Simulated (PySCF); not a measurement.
# C2H4N2Si: NMR shifts at several levels of theory

Aim: compute the NMR shifts of C2H4N2Si (`C=N[SiH2]C#N`) at several levels, and see how far they spread and what each costs.

The runs use PySCF 2.14.0, with density-fitted response routines of our own; the level of theory stands in each step. All values are computed, except where a source is named. Atoms are numbered from 0 throughout.

## 1. Starting geometry

9 atoms, charge 0, multiplicity 1; geometry from: GFN2-xTB. The atoms were then displaced at random by about 0.01 Å, so the start is not that level's minimum.

Bonds of the start (Å): C0–N1 1.23, N1–Si2 1.71, Si2–C3 1.90, C3–N4 1.12, C0–H5 1.13, C0–H6 1.08, Si2–H7 1.48, Si2–H8 1.43.

## 2. Geometry optimisation at PBE0-D3(BJ)/def2-SVP

The job: settings as JSON, then the geometry in Å.

```
{"job": {"xc": "PBE0", "basis": "def2-SVP", "d3": "d3bj", "grid": 1, "shake": 0.01, "kind": "geom"}, "charge": 0, "multiplicity": 1}
C     -1.538440     0.300150     0.980680
N     -0.858040     0.177360    -0.042180
Si     0.557480    -0.674900    -0.465550
C      1.741820     0.717870    -0.993920
N      2.433140     1.528660    -1.331540
H     -2.449380     0.957960     0.919880
H     -1.352560    -0.140390     1.947580
H      1.331870    -1.427050     0.553350
H      0.191920    -1.456820    -1.602030
```

Launch:

```bash
$ OMP_NUM_THREADS=1 python probes_run.py task.json out
```

The driver reads the jobs from task.json and runs them one after another.

The program printed:

```text
step   0  E = -477.00129061  max force = 0.096781
step   1  E = -477.01058807  max force = 0.013791
step   2  E = -477.01147679  max force = 0.004346
step   3  E = -477.01149882  max force = 0.005610
step   4  E = -477.01187479  max force = 0.002351
step   5  E = -477.01195426  max force = 0.001361
step   6  E = -477.01200906  max force = 0.001210
step   7  E = -477.01202179  max force = 0.000410
optimisation converged
```

Wall time 21 s (1 thread of Arm Neoverse V1, shared host); peak memory 0.39 GiB.

The steps of the relaxation:

```
step  energy from step 0 (eV)  largest force component (eV/Å)
   0                   0.0000                          4.9767
   1                  -0.2530                          0.7092
   2                  -0.2772                          0.2235
   3                  -0.2778                          0.2885
   4                  -0.2880                          0.1209
   5                  -0.2902                          0.0700
   6                  -0.2917                          0.0622
   7                  -0.2920                          0.0211
```

Distances of close pairs at the start and the end, largest changes first:

```csv
bond,before (Å),after (Å),change (Å)
Si2–H8,1.427,1.484,+0.057
Si2–C3,1.903,1.858,-0.045
C3–N4,1.118,1.159,+0.042
N1–Si2,1.706,1.745,+0.039
C0–H6,1.079,1.112,+0.033
C0–N1,1.235,1.263,+0.028
C0–H5,1.125,1.105,-0.020
Si2–H7,1.484,1.495,+0.011
```

The final coordinates are the input of the step that follows.

| at the end point | value |
| --- | --- |
| point group (found at 0.08 Å tolerance) | C1 |
| rotational constants (GHz, main isotopes) | 10.518, 2.197, 1.933 |
| dipole moment (D) | 4.40 |

## 3. NMR shieldings: PBE0/pcSseg-2

The job: settings as JSON, then the geometry in Å.

```
{"job": {"kind": "nmr", "xc": "PBE0", "basis": "pcSseg-2", "pop": false}, "charge": 0, "multiplicity": 1}
C     -1.415693     0.333699     0.813275
N     -0.874723     0.237997    -0.323832
Si     0.596022    -0.634693    -0.669136
C      1.809783     0.614422    -1.316980
N      2.583713     1.384357    -1.707505
H     -2.352281     0.907881     0.936025
H     -1.016489    -0.122858     1.744887
H      1.231571    -1.282343     0.519385
H      0.344936    -1.617701    -1.752505
```

With the program's defaults for keys left out, this is: GIAO PBE0/pcSseg-2 NMR shielding, non-relativistic, gas phase.

The program printed:

```text
coarse grid: 8400 points
cycle   1  E = -477.2638979588  dE =  3.806e-01  |g| = 4.814e-01  |ddm| = 2.252e+00
cycle   2  E = -477.1117681432  dE =  1.521e-01  |g| = 9.544e-01  |ddm| = 9.056e-01
cycle   3  E = -477.3155303239  dE = -2.038e-01  |g| = 1.244e-01  |ddm| = 6.083e-01
cycle   4  E = -477.3175246065  dE = -1.994e-03  |g| = 7.739e-02  |ddm| = 9.794e-02
cycle   5  E = -477.3186909871  dE = -1.166e-03  |g| = 2.360e-02  |ddm| = 4.543e-02
cycle   6  E = -477.3188162902  dE = -1.253e-04  |g| = 2.507e-03  |ddm| = 1.535e-02
cycle   7  E = -477.3188177419  dE = -1.452e-06  |g| = 9.416e-04  |ddm| = 2.590e-03
final grid: 77816 points
cycle   8  E = -477.3286314080  dE = -4.266e-05  |g| = 5.579e-03  |ddm| = 2.572e-02
cycle   9  E = -477.3286267999  dE =  4.608e-06  |g| = 7.205e-03  |ddm| = 9.654e-03
cycle  10  E = -477.3286381151  dE = -1.132e-05  |g| = 1.944e-03  |ddm| = 5.665e-03
cycle  11  E = -477.3286388949  dE = -7.798e-07  |g| = 4.670e-04  |ddm| = 9.956e-04
cycle  12  E = -477.3286389294  dE = -3.447e-08  |g| = 2.387e-04  |ddm| = 3.363e-04
cycle  13  E = -477.3286389409  dE = -1.150e-08  |g| = 5.430e-05  |ddm| = 1.391e-04
cycle  14  E = -477.3286389416  dE = -6.902e-10  |g| = 9.416e-06  |ddm| = 4.241e-05
converged SCF energy = -477.3286389416

GIAO shielding tensors (ppm)
atom      isotropic    diamagn.    paramagn.     s11        s22        s33       span
  0 C       -2.831     250.450    -253.281   -101.928    -28.582    122.018    223.946
  1 N     -145.941     325.427    -471.368   -539.260   -177.266    278.701    817.961
  2 Si     397.987     877.445    -479.457    329.405    412.634    451.923    122.518
  3 C       56.207     264.497    -208.290    -60.714    -57.996    287.332    348.046
  4 N     -107.780     331.164    -438.944   -311.016   -303.460    291.137    602.154
  5 H       22.455      28.329      -5.875     21.644     22.172     23.549      1.905
  6 H       22.468      30.449      -7.981     20.351     22.141     24.911      4.560
  7 H       26.368      29.203      -2.836     23.894     25.005     30.204      6.310
  8 H       26.066      27.927      -1.861     23.956     24.520     29.724      5.768
```

Run time: 21 s. Hardware: 1 thread of Arm Neoverse V1, shared host; peak memory 1 GiB.

The references, computed at this level on geometries of the same kind, shield at (ppm): 1H TMS 31.25, 13C TMS 184.1, 29Si TMS 341.3, 15N NH3 261.7. Their shielding less the atom's gives the shift. The references are single molecules in the gas phase, so shifts against H2O, NH3, PH3, H3PO4 or CFCl3 are not on the usual liquid scales and can be off by tens of ppm. Atoms listed in one row are averaged.

```csv
atoms,environment,σ (ppm),δ (ppm)
C0,C=N carbon,-2.8,187.0
C3,nitrile carbon,56.2,127.9
H5,hydrogen on a C=N carbon,22.45,8.79
H6,hydrogen on a C=N carbon,22.47,8.78
"H7, H8","hydrogen on a silicon bonded to C, N",26.22,5.03
N1,imine nitrogen,-145.9,407.6
N4,nitrile nitrogen,-107.8,369.5
Si2,"silicon bonded to C, N, 2 H",398.0,-56.7
```

## 4. NMR shieldings: mPW1PW91/pcSseg-2

The job, as its differences from that of step 3:

```diff
@@ -1,2 +1,2 @@
-{"job": {"kind": "nmr", "xc": "PBE0", "basis": "pcSseg-2", "pop": false}, "charge": 0, "multiplicity": 1}
+{"job": {"kind": "nmr", "xc": "mPW1PW91", "basis": "pcSseg-2", "pop": false}, "charge": 0, "multiplicity": 1}
 C     -1.415693     0.333699     0.813275
```

With the program's defaults for keys left out, this is: GIAO mPW1PW91/pcSseg-2 NMR shielding, non-relativistic, gas phase.

The program printed:

```text
coarse grid: 8400 points
cycle   1  E = -477.5661632898  dE =  3.820e-01  |g| = 4.938e-01  |ddm| = 2.246e+00
cycle   2  E = -477.4045760085  dE =  1.616e-01  |g| = 9.815e-01  |ddm| = 9.305e-01
cycle   3  E = -477.6206214317  dE = -2.160e-01  |g| = 1.262e-01  |ddm| = 6.322e-01
cycle   4  E = -477.6227004819  dE = -2.079e-03  |g| = 7.850e-02  |ddm| = 1.002e-01
cycle   5  E = -477.6238996665  dE = -1.199e-03  |g| = 2.414e-02  |ddm| = 4.645e-02
cycle   6  E = -477.6240311954  dE = -1.315e-04  |g| = 2.450e-03  |ddm| = 1.564e-02
cycle   7  E = -477.6240325787  dE = -1.383e-06  |g| = 9.531e-04  |ddm| = 2.611e-03
final grid: 77816 points
cycle   8  E = -477.6336736631  dE = -3.637e-05  |g| = 4.178e-03  |ddm| = 2.576e-02
cycle   9  E = -477.6336714971  dE =  2.166e-06  |g| = 5.214e-03  |ddm| = 7.394e-03
cycle  10  E = -477.6336775960  dE = -6.099e-06  |g| = 1.274e-03  |ddm| = 4.205e-03
cycle  11  E = -477.6336779185  dE = -3.226e-07  |g| = 3.800e-04  |ddm| = 6.904e-04
cycle  12  E = -477.6336779424  dE = -2.387e-08  |g| = 1.873e-04  |ddm| = 2.541e-04
cycle  13  E = -477.6336779495  dE = -7.106e-09  |g| = 4.095e-05  |ddm| = 1.097e-04
cycle  14  E = -477.6336779499  dE = -3.970e-10  |g| = 6.919e-06  |ddm| = 3.209e-05
converged SCF energy = -477.6336779499

GIAO shielding tensors (ppm)
atom      isotropic    diamagn.    paramagn.     s11        s22        s33       span
  0 C       -3.150     250.661    -253.811   -102.911    -28.129    121.591    224.502
  1 N     -146.145     325.360    -471.505   -538.543   -178.268    278.377    816.920
  2 Si     397.059     877.589    -480.530    329.305    411.694    450.179    120.874
  3 C       55.702     264.344    -208.642    -61.485    -58.802    287.392    348.877
  4 N     -108.665     331.152    -439.817   -312.525   -305.025    291.554    604.079
  5 H       22.528      28.319      -5.790     21.723     22.240     23.622      1.899
  6 H       22.547      30.458      -7.911     20.416     22.203     25.021      4.605
  7 H       26.442      29.297      -2.856     23.979     25.075     30.271      6.292
  8 H       26.151      27.994      -1.843     24.039     24.608     29.805      5.766
```

Run time: 22 s. Hardware: 1 thread of Arm Neoverse V1, shared host; peak memory 1 GiB.

In short: δ C0 186.7, C3 127.8, N1 406.6, N4 369.1, H5 8.76, H6 8.75 ppm.

## 5. Nuclear shieldings: WP04/pcSseg-2

The job, as its differences from that of step 4:

```diff
@@ -1,2 +1,2 @@
-{"job": {"kind": "nmr", "xc": "mPW1PW91", "basis": "pcSseg-2", "pop": false}, "charge": 0, "multiplicity": 1}
+{"job": {"kind": "nmr", "xc": "WP04", "basis": "pcSseg-2", "pop": false}, "charge": 0, "multiplicity": 1}
 C     -1.415693     0.333699     0.813275
```

With the program's defaults for keys left out, this is: GIAO WP04/pcSseg-2 NMR shielding, non-relativistic, gas phase.

The program printed:

```text
coarse grid: 8400 points
cycle   1  E = -485.0337875923  dE =  3.886e-01  |g| = 7.809e-01  |ddm| = 2.215e+00
cycle   2  E = -484.4848096990  dE =  5.490e-01  |g| = 1.673e+00  |ddm| = 1.672e+00
cycle   3  E = -485.1483938938  dE = -6.636e-01  |g| = 2.981e-01  |ddm| = 1.299e+00
cycle   4  E = -485.1634249381  dE = -1.503e-02  |g| = 1.576e-01  |ddm| = 1.991e-01
cycle   5  E = -485.1677971048  dE = -4.372e-03  |g| = 6.518e-02  |ddm| = 1.004e-01
cycle   6  E = -485.1687600288  dE = -9.629e-04  |g| = 1.002e-02  |ddm| = 3.918e-02
cycle   7  E = -485.1687825305  dE = -2.250e-05  |g| = 2.448e-03  |ddm| = 9.358e-03
cycle   8  E = -485.1687840865  dE = -1.556e-06  |g| = 4.118e-04  |ddm| = 2.132e-03
final grid: 77816 points
cycle   9  E = -485.1867957691  dE = -6.017e-05  |g| = 4.575e-03  |ddm| = 3.283e-02
cycle  10  E = -485.1867929693  dE =  2.800e-06  |g| = 5.636e-03  |ddm| = 7.915e-03
cycle  11  E = -485.1867999730  dE = -7.004e-06  |g| = 1.694e-03  |ddm| = 4.879e-03
cycle  12  E = -485.1868005094  dE = -5.364e-07  |g| = 5.497e-04  |ddm| = 1.100e-03
cycle  13  E = -485.1868005739  dE = -6.448e-08  |g| = 1.710e-04  |ddm| = 3.797e-04
cycle  14  E = -485.1868005768  dE = -2.889e-09  |g| = 1.406e-04  |ddm| = 1.414e-04
cycle  15  E = -485.1868005810  dE = -4.169e-09  |g| = 1.307e-05  |ddm| = 6.033e-05
cycle  16  E = -485.1868005810  dE = -3.797e-11  |g| = 2.697e-06  |ddm| = 1.090e-05
converged SCF energy = -485.1868005810

GIAO shielding tensors (ppm)
atom      isotropic    diamagn.    paramagn.     s11        s22        s33       span
  0 C      -10.338     250.897    -261.235   -114.958    -27.694    111.639    226.598
  1 N     -145.553     324.358    -469.911   -517.673   -183.715    264.728    782.402
  2 Si     391.327     879.284    -487.957    330.913    407.419    435.649    104.737
  3 C       47.985     263.871    -215.886    -72.441    -70.317    286.712    359.154
  4 N     -108.064     328.237    -436.301   -314.482   -308.072    298.362    612.844
  5 H       23.242      28.645      -5.403     22.452     22.889     24.386      1.934
  6 H       23.250      30.971      -7.721     21.039     22.811     25.899      4.861
  7 H       27.322      30.156      -2.834     24.935     25.921     31.110      6.175
  8 H       27.116      28.570      -1.454     25.009     25.571     30.767      5.758
```

It took 22 s on 1 thread of Arm Neoverse V1, shared host; peak memory 1 GiB.

Key values: δ C0 182.4, C3 124.1, N1 390.3, N4 352.8, H5 8.37, H6 8.36 ppm.

## 6. NMR shieldings: B97-2/pcSseg-2

The job, as its differences from that of step 5:

```diff
@@ -1,2 +1,2 @@
-{"job": {"kind": "nmr", "xc": "WP04", "basis": "pcSseg-2", "pop": false}, "charge": 0, "multiplicity": 1}
+{"job": {"kind": "nmr", "xc": "B97-2", "basis": "pcSseg-2", "pop": false}, "charge": 0, "multiplicity": 1}
 C     -1.415693     0.333699     0.813275
```

Method: GIAO B97-2/pcSseg-2 NMR shielding, non-relativistic, gas phase.

The program printed:

```text
coarse grid: 8400 points
cycle   1  E = -477.5520521019  dE =  3.735e-01  |g| = 4.976e-01  |ddm| = 2.257e+00
cycle   2  E = -477.3677923595  dE =  1.843e-01  |g| = 1.024e+00  |ddm| = 9.808e-01
cycle   3  E = -477.6070763085  dE = -2.393e-01  |g| = 1.353e-01  |ddm| = 6.768e-01
cycle   4  E = -477.6096158442  dE = -2.540e-03  |g| = 8.202e-02  |ddm| = 1.071e-01
cycle   5  E = -477.6109328649  dE = -1.317e-03  |g| = 2.615e-02  |ddm| = 4.968e-02
cycle   6  E = -477.6110911192  dE = -1.583e-04  |g| = 2.612e-03  |ddm| = 1.669e-02
cycle   7  E = -477.6110927437  dE = -1.624e-06  |g| = 9.739e-04  |ddm| = 2.879e-03
final grid: 77816 points
cycle   8  E = -477.6173463441  dE = -5.456e-05  |g| = 3.564e-03  |ddm| = 3.818e-02
cycle   9  E = -477.6173457512  dE =  5.930e-07  |g| = 3.017e-03  |ddm| = 3.331e-03
cycle  10  E = -477.6173471798  dE = -1.429e-06  |g| = 1.681e-03  |ddm| = 2.400e-03
cycle  11  E = -477.6173477242  dE = -5.443e-07  |g| = 5.674e-04  |ddm| = 8.987e-04
cycle  12  E = -477.6173477941  dE = -6.997e-08  |g| = 1.409e-04  |ddm| = 3.436e-04
cycle  13  E = -477.6173477972  dE = -3.071e-09  |g| = 7.793e-05  |ddm| = 1.159e-04
cycle  14  E = -477.6173477985  dE = -1.309e-09  |g| = 5.069e-06  |ddm| = 4.931e-05
cycle  15  E = -477.6173477985  dE = -2.615e-12  |g| = 1.343e-06  |ddm| = 5.570e-06
converged SCF energy = -477.6173477985

GIAO shielding tensors (ppm)
atom      isotropic    diamagn.    paramagn.     s11        s22        s33       span
  0 C        1.127     251.047    -249.921    -96.758    -21.280    121.418    218.176
  1 N     -134.530     325.667    -460.197   -512.367   -168.072    276.848    789.215
  2 Si     405.199     877.666    -472.467    339.203    419.524    456.871    117.669
  3 C       58.541     264.764    -206.224    -56.878    -54.220    286.720    343.598
  4 N      -99.855     331.566    -431.422   -300.072   -292.472    292.977    593.049
  5 H       22.649      28.350      -5.701     21.856     22.409     23.681      1.825
  6 H       22.634      30.620      -7.986     20.517     22.268     25.117      4.600
  7 H       26.567      29.477      -2.910     24.108     25.207     30.387      6.279
  8 H       26.294      28.115      -1.821     24.188     24.747     29.946      5.759
```

It took 21 s on 1 thread of Arm Neoverse V1, shared host; peak memory 1 GiB.

This run: δ C0 182.3, C3 124.9, N1 394.1, N4 359.5, H6 8.72, H5 8.71 ppm.

## 7. NMR shieldings: BHandHLYP/pcSseg-2

The job, as its differences from that of step 6:

```diff
@@ -1,2 +1,2 @@
-{"job": {"kind": "nmr", "xc": "B97-2", "basis": "pcSseg-2", "pop": false}, "charge": 0, "multiplicity": 1}
+{"job": {"kind": "nmr", "xc": "BHandHLYP", "basis": "pcSseg-2", "pop": false}, "charge": 0, "multiplicity": 1}
 C     -1.415693     0.333699     0.813275
```

Level: GIAO BHandHLYP/pcSseg-2 NMR shielding, non-relativistic, gas phase.

The program printed:

```text
coarse grid: 8400 points
cycle   1  E = -477.4897565199  dE =  4.106e-01  |g| = 5.041e-01  |ddm| = 2.221e+00
cycle   2  E = -477.4316621965  dE =  5.809e-02  |g| = 7.609e-01  |ddm| = 6.862e-01
cycle   3  E = -477.5558142145  dE = -1.242e-01  |g| = 7.785e-02  |ddm| = 4.141e-01
cycle   4  E = -477.5563836381  dE = -5.694e-04  |g| = 6.432e-02  |ddm| = 7.674e-02
cycle   5  E = -477.5572217415  dE = -8.381e-04  |g| = 1.418e-02  |ddm| = 3.652e-02
cycle   6  E = -477.5572674964  dE = -4.575e-05  |g| = 1.611e-03  |ddm| = 1.087e-02
cycle   7  E = -477.5572686416  dE = -1.145e-06  |g| = 7.652e-04  |ddm| = 2.310e-03
final grid: 77816 points
cycle   8  E = -477.5676003217  dE = -1.368e-05  |g| = 1.732e-03  |ddm| = 1.306e-02
cycle   9  E = -477.5676005738  dE = -2.521e-07  |g| = 1.391e-03  |ddm| = 2.237e-03
cycle  10  E = -477.5676009732  dE = -3.995e-07  |g| = 4.650e-04  |ddm| = 1.002e-03
cycle  11  E = -477.5676010113  dE = -3.809e-08  |g| = 2.056e-04  |ddm| = 2.862e-04
cycle  12  E = -477.5676010201  dE = -8.829e-09  |g| = 3.347e-05  |ddm| = 1.166e-04
cycle  13  E = -477.5676010204  dE = -2.607e-10  |g| = 1.123e-05  |ddm| = 2.823e-05
converged SCF energy = -477.5676010204

GIAO shielding tensors (ppm)
atom      isotropic    diamagn.    paramagn.     s11        s22        s33       span
  0 C       -0.260     248.866    -249.126   -108.044    -17.844    125.108    233.152
  1 N     -150.074     325.708    -475.782   -546.999   -186.090    282.866    829.865
  2 Si     403.963     875.995    -472.032    337.977    419.462    454.450    116.473
  3 C       53.852     265.302    -211.451    -65.590    -62.966    290.111    355.701
  4 N     -111.269     329.585    -440.854   -316.638   -309.537    292.367    609.005
  5 H       22.862      28.487      -5.624     21.918     22.499     24.170      2.253
  6 H       22.937      30.660      -7.724     20.613     22.444     25.753      5.139
  7 H       26.799      29.250      -2.451     24.351     25.382     30.665      6.313
  8 H       26.511      27.998      -1.487     24.297     24.928     30.310      6.013
```

It took 21 s on 1 thread of Arm Neoverse V1, shared host; peak memory 1 GiB.

This run: δ C0 184.5, C3 130.4, N1 409.9, N4 371.0, H5 8.59, H6 8.51 ppm.

## 8. Nuclear shieldings: CAM-B3LYP/pcSseg-2

The job, as its differences from that of step 7:

```diff
@@ -1,2 +1,2 @@
-{"job": {"kind": "nmr", "xc": "BHandHLYP", "basis": "pcSseg-2", "pop": false}, "charge": 0, "multiplicity": 1}
+{"job": {"kind": "nmr", "xc": "CAM-B3LYP", "basis": "pcSseg-2", "pop": false}, "charge": 0, "multiplicity": 1}
 C     -1.415693     0.333699     0.813275
```

Level: GIAO CAM-B3LYP/pcSseg-2 NMR shielding, non-relativistic, gas phase.

The program printed:

```text
coarse grid: 8400 points
cycle   1  E = -477.5094492285  dE =  3.833e-01  |g| = 5.489e-01  |ddm| = 2.225e+00
cycle   2  E = -477.4163313833  dE =  9.312e-02  |g| = 8.946e-01  |ddm| = 7.833e-01
cycle   3  E = -477.5831466766  dE = -1.668e-01  |g| = 8.513e-02  |ddm| = 4.731e-01
cycle   4  E = -477.5838303196  dE = -6.836e-04  |g| = 6.573e-02  |ddm| = 7.777e-02
cycle   5  E = -477.5846662453  dE = -8.359e-04  |g| = 1.689e-02  |ddm| = 3.708e-02
cycle   6  E = -477.5847270310  dE = -6.079e-05  |g| = 1.693e-03  |ddm| = 1.218e-02
cycle   7  E = -477.5847282068  dE = -1.176e-06  |g| = 7.655e-04  |ddm| = 2.775e-03
final grid: 77816 points
cycle   8  E = -477.5995593057  dE = -2.262e-05  |g| = 2.423e-03  |ddm| = 1.641e-02
cycle   9  E = -477.5995596853  dE = -3.797e-07  |g| = 1.996e-03  |ddm| = 3.133e-03
cycle  10  E = -477.5995605459  dE = -8.605e-07  |g| = 4.444e-04  |ddm| = 1.538e-03
cycle  11  E = -477.5995605745  dE = -2.866e-08  |g| = 2.294e-04  |ddm| = 3.350e-04
cycle  12  E = -477.5995605846  dE = -1.009e-08  |g| = 6.367e-05  |ddm| = 1.270e-04
cycle  13  E = -477.5995605854  dE = -7.499e-10  |g| = 2.755e-05  |ddm| = 3.980e-05
converged SCF energy = -477.5995605854

GIAO shielding tensors (ppm)
atom      isotropic    diamagn.    paramagn.     s11        s22        s33       span
  0 C       -5.802     248.326    -254.127   -108.078    -31.231    121.904    229.982
  1 N     -155.979     324.965    -480.944   -559.229   -188.449    279.742    838.971
  2 Si     388.147     876.589    -488.442    317.804    404.104    442.531    124.728
  3 C       52.722     263.930    -211.208    -66.538    -63.772    288.476    355.013
  4 N     -106.952     329.688    -436.640   -310.581   -303.402    293.127    603.709
  5 H       22.649      28.602      -5.954     21.771     22.383     23.792      2.021
  6 H       22.666      30.416      -7.750     20.607     22.344     25.046      4.439
  7 H       26.585      29.017      -2.432     24.159     25.216     30.380      6.221
  8 H       26.248      27.935      -1.687     24.130     24.715     29.900      5.770
```

Wall time 30 s (1 thread of Arm Neoverse V1, shared host); peak memory 1.1 GiB.

Key values: δ C0 188.4, C3 129.8, N1 417.8, N4 368.8, H5 8.69, H6 8.67 ppm.

(Part 1 of 2 ends here.)
